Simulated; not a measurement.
# ISe: search for lower mean-field states from a Python script

Wanted for ISe: a search for lower mean-field states.

Program: an electronic-structure code, driven from Python. Level of theory: Hartree-Fock/def2-TZVP. These are calculated values, not measurements.

## Step 1: The structure

Bond lengths: Se1–I2 2.425 Å.

The script holds or builds the structure itself.

## Step 2: The script

File states.py:

```python
import warnings

import dft
import numpy as np

GEOMETRY = '''
Se    0.00000    0.00000    0.00000
I     0.00000    0.00000    2.42500
'''

warnings.simplefilter('ignore', dft.DeckWarning)

molecule = dft.Crystal.molecule()
for line in GEOMETRY.strip().splitlines():
    symbol, *xyz = line.split()
    molecule = molecule.atom(symbol, [float(v) for v in xyz])
symbols = [site.symbol for site in molecule.cartesian_sites]

start = np.array([site.position_ang for site in molecule.cartesian_sites])
for factor in [1.0, 1.5]:
    xyz = (start - start.mean(axis=0)) * factor
    scaled = dft.Crystal.molecule()
    for symbol, place in zip(symbols, xyz):
        scaled = scaled.atom(symbol, place.tolist())
    job = (
        scaled.calculation()
        .basis(gaussian='def2-TZVP')
        .functional('HF')
        .spin('collinear', total=1)
    )
    for search in ('off', 'standard'):
        try:
            r = job.scf(lower_state_search=search).run().report
        except dft.DftError as error:
            print(f'x{factor} search {search}: {type(error).__name__}')
            continue
        state = r['mean_field']['state']
        print(f'all distances x{factor}, search {search:8s} E = {r["free_energy_ev"]:.5f} eV  <S^2> = {abs(state["spin_squared"]):.3f}  other states met: {len(r["mean_field"]["others"])}')
```

## Step 3: Running it

Launch:

```
python states.py
```

The program printed:

```text
all distances x1.0, search off      E = -73375.78265 eV  <S^2> = 0.765  other states met: 0
all distances x1.0, search standard E = -73375.78265 eV  <S^2> = 0.765  other states met: 1
all distances x1.5, search off      E = -73375.12439 eV  <S^2> = 1.704  other states met: 0
all distances x1.5, search standard E = -73375.12546 eV  <S^2> = 1.714  other states met: 10
```

It took 38 s on 1 thread of Arm Neoverse V2, shared host; peak memory 0.35 GiB.

Lines on the test bed's own set-up are left out of the output.

## Step 4: What each run gave

One row for each of the 4 runs:

```tsv
run	search	energy from run 1 (eV)	<S²>	SCF cycles	CPU time (s)
1	off	0.0000	0.77	19	2
2	standard	0.0000	0.77	44	4.8
3	off	0.6583	1.70	20	1.8
4	standard	0.6572	1.71	546	29
```

## Step 5: What came out

```
                       quantity                              value
lower state found by the search  0.001 eV lower at distances × 1.5
                  runs compared                                  4
```

What this shows: The dearest, run 4, took some 16 times as long as run 3. The count of other states can hold repeated and symmetry-equivalent ends of the search; scaling all distances is a test, and for more than two atoms no physical path. def2 sets replace the cores of elements past krypton by effective core potentials. The species is open-shell (spin multiplicity 2). The spin state was assumed, and another may lie lower.
